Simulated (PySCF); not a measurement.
# Ways to converge the SCF of NaEu (septet)

Do solver options change the result for NaEu (septet), or only the number of cycles?

The runs use PySCF 2.14.0; method and basis as typed in the scripts.

3 further runs of the same task are left out: 3 that didn't finish.

## (1) The system as given

NaEu (septet): 2 atoms, charge 0, spin multiplicity 7.

Bond lengths: Na1–Eu2 3.085 Å.

## (2) The run that the others are compared with

Contents of input.py:

```python
from pyscf import gto, scf

mol = gto.M(
    atom='Na 0 0 0; Eu 0 0 3.085',
    basis='jorge-dzp',
    charge=0,
    spin=6,
    verbose=4,
)
mf = scf.UHF(mol)
mf.level_shift = 0.3
mf = mf.newton()
mf.kernel()
mf.dip_moment()
print('orbital energies (hartree):', [e[max(0, n-3):n+3].round(4) for e, n in zip(mf.mo_energy, mol.nelec)])
```

Command:

```bash
$ python input.py
```

The log of this run is left out.

It gives: E(SCF) = -10567.690180 Eh, 6 macro-iterations, ⟨S²⟩ = 13.097, μ = 1.59 D.

⟨S²⟩ = 13.10 against 12.00 for a pure state: the determinant is spin-contaminated. No relativity is included for the heavy element. The bond length is a typed value, not an optimised one. No search for the lowest state was made; open d or f shells can end in a higher solution. The septet is typed in the script; nothing here shows that it is the ground state.

## (3) Cycle limit 200

Variant 1 changes cycle limit: 50 → 200.

input.py: that of step 2 with these lines changed.

```diff
@@ -10,2 +10,3 @@
 mf = scf.UHF(mol)
+mf.max_cycle = 200
 mf.level_shift = 0.3
```

Command:

```bash
$ python input.py
```

The program printed:

```text
PySCF version 2.14.0

[INPUT] verbose = 4
[INPUT] num. atoms = 2
[INPUT] num. electrons = 74
[INPUT] charge = 0
[INPUT] spin (= nelec alpha-beta = 2S) = 6
[INPUT] symmetry False subgroup None
[INPUT] Mole.unit = angstrom
[INPUT] Symbol           X                Y                Z      unit          X                Y                Z       unit  Magmom
[INPUT]  1 Na     0.000000000000   0.000000000000   0.000000000000 AA    0.000000000000   0.000000000000   0.000000000000 Bohr   0.0
[INPUT]  2 Eu     0.000000000000   0.000000000000   3.085000000000 AA    0.000000000000   0.000000000000   5.829805094283 Bohr   0.0

nuclear repulsion = 118.871898595643
number of shells = 33
number of NR pGTOs = 200
number of NR cGTOs = 95
basis = jorge-dzp
ecp = {}

******** <class 'pyscf.soscf.newton_ah.SecondOrderUHF'> ********
method = SecondOrderUHF
initial guess = minao
damping factor = 0
level_shift factor = 0.3
DIIS = <class 'pyscf.scf.diis.CDIIS'>
diis_start_cycle = 1
diis_space = 8
diis_damp = 0
SCF conv_tol = 1e-09
SCF conv_tol_grad = None
SCF max_cycles = 200
direct_scf = True
direct_scf_tol = 1e-13
number electrons alpha = 40  beta = 34
******** <class 'pyscf.scf.uhf.UHF'> Newton solver flags ********
SCF tol = 1e-09
conv_tol_grad = None
max. SCF cycles = 200
direct_scf = True
direct_scf_tol = 1e-13
max_cycle_inner = 12
max_stepsize = 0.05
ah_start_tol = 1e+09
ah_level_shift = 0
ah_conv_tol = 1e-12
ah_lindep = 1e-14
ah_start_cycle = 1
ah_max_cycle = 40
ah_grad_trust_region = 2.5
kf_interval = 4
kf_trust_region = 5
canonicalization = True
Set conv_tol_grad to 3.16228e-05
[... the frontier-level lines of each cycle are left out ...]

Initial guess E= -10567.0965453753  |g|= 1.21736
macro= 0  E= -10567.3551512885  delta_E= -0.258606  |g|= 0.266423  3 KF 17 JK
macro= 1  E= -10567.4342113004  delta_E= -0.07906  |g|= 0.1543  3 KF 19 JK
macro= 2  E= -10567.6627051631  delta_E= -0.228494  |g|= 0.241845  3 KF 17 JK
macro= 3  E= -10567.6897794635  delta_E= -0.0270743  |g|= 0.0202025  3 KF 11 JK
macro= 4  E= -10567.6901803516  delta_E= -0.000400888  |g|= 9.71468e-05  3 KF 14 JK
macro= 5  E= -10567.6901803515  delta_E= 8.18545e-11  |g|= 1.37434e-05  1 KF 2 JK
Canonicalize SCF orbitals
macro X = 6  E=-10567.6901803515  |g|= 1.37434e-05  total 17 KF 87 JK
converged SCF energy = -10567.6901803515  <S^2> = 13.097497  2S+1 = 7.3068454
Dipole moment(X, Y, Z, Debye):  0.00000,  0.00000,  1.58510
orbital energies (hartree): [array([-0.763 , -0.7628, -0.1958,  0.0164,  0.028 ,  0.028 ]), array([-1.0106, -0.2076, -0.1466,  0.0224,  0.0224,  0.036 ])]
```

Wall time 13 s (1 thread, shared host).

Result: E(SCF) = -10567.690180 Eh (no change), 6 macro-iterations, ⟨S²⟩ = 13.097, μ = 1.59 D.

## (4) Second-order solver off

Variant 2 changes second-order solver: on → off.

input.py: that of step 2 with these lines changed.

```diff
@@ -11,3 +11,2 @@
 mf.level_shift = 0.3
-mf = mf.newton()
 mf.kernel()
```

Command:

```bash
$ python input.py
```

The program printed, cut to the lines that bear on the results:

```text
[... 20 set-up lines left out, the same as in an earlier log ...]
******** <class 'pyscf.scf.uhf.UHF'> ********
method = UHF
[... 9 set-up lines left out, the same as in an earlier log ...]
SCF max_cycles = 50
[... 3 set-up lines left out, the same as in an earlier log ...]
Set gradient conv threshold to 3.16228e-05
init E= -10524.7048075281
[... the frontier-level lines of each cycle are left out ...]

cycle= 1 E= -10567.0746995198  delta_E= -42.4  |g|= 1.24  |ddm|= 2.75
cycle= 2 E= -10567.138634642  delta_E= -0.0639  |g|= 1.87  |ddm|= 2.46
cycle= 3 E= -10567.5587561753  delta_E= -0.42  |g|= 0.67  |ddm|= 0.691
cycle= 4 E= -10567.6545356849  delta_E= -0.0958  |g|= 0.183  |ddm|= 0.489
cycle= 5 E= -10567.6720003094  delta_E= -0.0175  |g|= 0.0512  |ddm|= 0.367
cycle= 6 E= -10567.6777725314  delta_E= -0.00577  |g|= 0.0302  |ddm|= 0.302
cycle= 7 E= -10567.6814716117  delta_E= -0.0037  |g|= 0.0237  |ddm|= 0.295
cycle= 8 E= -10567.6841928803  delta_E= -0.00272  |g|= 0.0188  |ddm|= 0.303
cycle= 9 E= -10567.686304447  delta_E= -0.00211  |g|= 0.0144  |ddm|= 0.32
cycle= 10 E= -10567.6877756258  delta_E= -0.00147  |g|= 0.0116  |ddm|= 0.301
[... 11 lines of further cycles left out ...]
cycle= 22 E= -10567.6901792996  delta_E= -9.67e-07  |g|= 0.000288  |ddm|= 0.0084
cycle= 23 E= -10567.6901798151  delta_E= -5.15e-07  |g|= 0.000214  |ddm|= 0.00642
cycle= 24 E= -10567.6901800899  delta_E= -2.75e-07  |g|= 0.000157  |ddm|= 0.00457
cycle= 25 E= -10567.6901802328  delta_E= -1.43e-07  |g|= 0.000111  |ddm|= 0.00302
cycle= 26 E= -10567.6901803013  delta_E= -6.85e-08  |g|= 7.79e-05  |ddm|= 0.00207
cycle= 27 E= -10567.6901803303  delta_E= -2.9e-08  |g|= 5.41e-05  |ddm|= 0.00127
cycle= 28 E= -10567.6901803434  delta_E= -1.31e-08  |g|= 3.71e-05  |ddm|= 0.000952
cycle= 29 E= -10567.6901803493  delta_E= -5.87e-09  |g|= 2.39e-05  |ddm|= 0.000699
cycle= 30 E= -10567.6901803517  delta_E= -2.37e-09  |g|= 1.49e-05  |ddm|= 0.00046
cycle= 31 E= -10567.6901803525  delta_E= -8.64e-10  |g|= 9.79e-06  |ddm|= 0.000314
Extra cycle  E= -10567.690180353  delta_E= -4.84e-10  |g|= 5.52e-06  |ddm|= 0.000279
converged SCF energy = -10567.690180353  <S^2> = 13.097421  2S+1 = 7.3068245
Dipole moment(X, Y, Z, Debye): -0.00000, -0.00000,  1.58497
orbital energies (hartree): [array([-0.763 , -0.7628, -0.1958,  0.0164,  0.028 ,  0.028 ]), array([-1.0106, -0.2076, -0.1466,  0.0224,  0.0224,  0.036 ])]
```

Wall time 7.9 s (1 thread, shared host).

This run: E(SCF) = -10567.690180 Eh (no change), ⟨S²⟩ = 13.097, μ = 1.58 D.

## (5) Comparison

| run | E(SCF) (hartree) | from base (eV) | cycles | gap, α spin (eV) | SCF dipole (D) |
| --- | --- | --- | --- | --- | --- |
| base | -10567.690180 | 0 | 6 macro | 5.77 | 1.59 |
| cycle limit 200 | -10567.690180 | 0.0000 | 6 macro | 5.77 | 1.59 |
| second-order solver off | -10567.690180 | 0.0000 | 31 | 5.77 | 1.58 |

Wall time on 1 thread, shared host, start-up included: base 13 s; cycle limit 200 13 s; second-order solver off 7.9 s.

Distance from each run's final energy (log10 hartree) by cycle:

```csv
run,cycle 1,cycle 2,cycle 3,cycle 5,cycle 8,cycle 12
base,-0.5,-0.6,-1.6,-10.0,done,done
cycle limit 200,-0.5,-0.6,-1.6,-10.0,done,done
second-order solver off,-0.2,-0.3,-0.9,-1.7,-2.2,-3.1
```

What this shows: The SCF energy stays the same, to the digits that matter, with cycle limit 200 or second-order solver off.
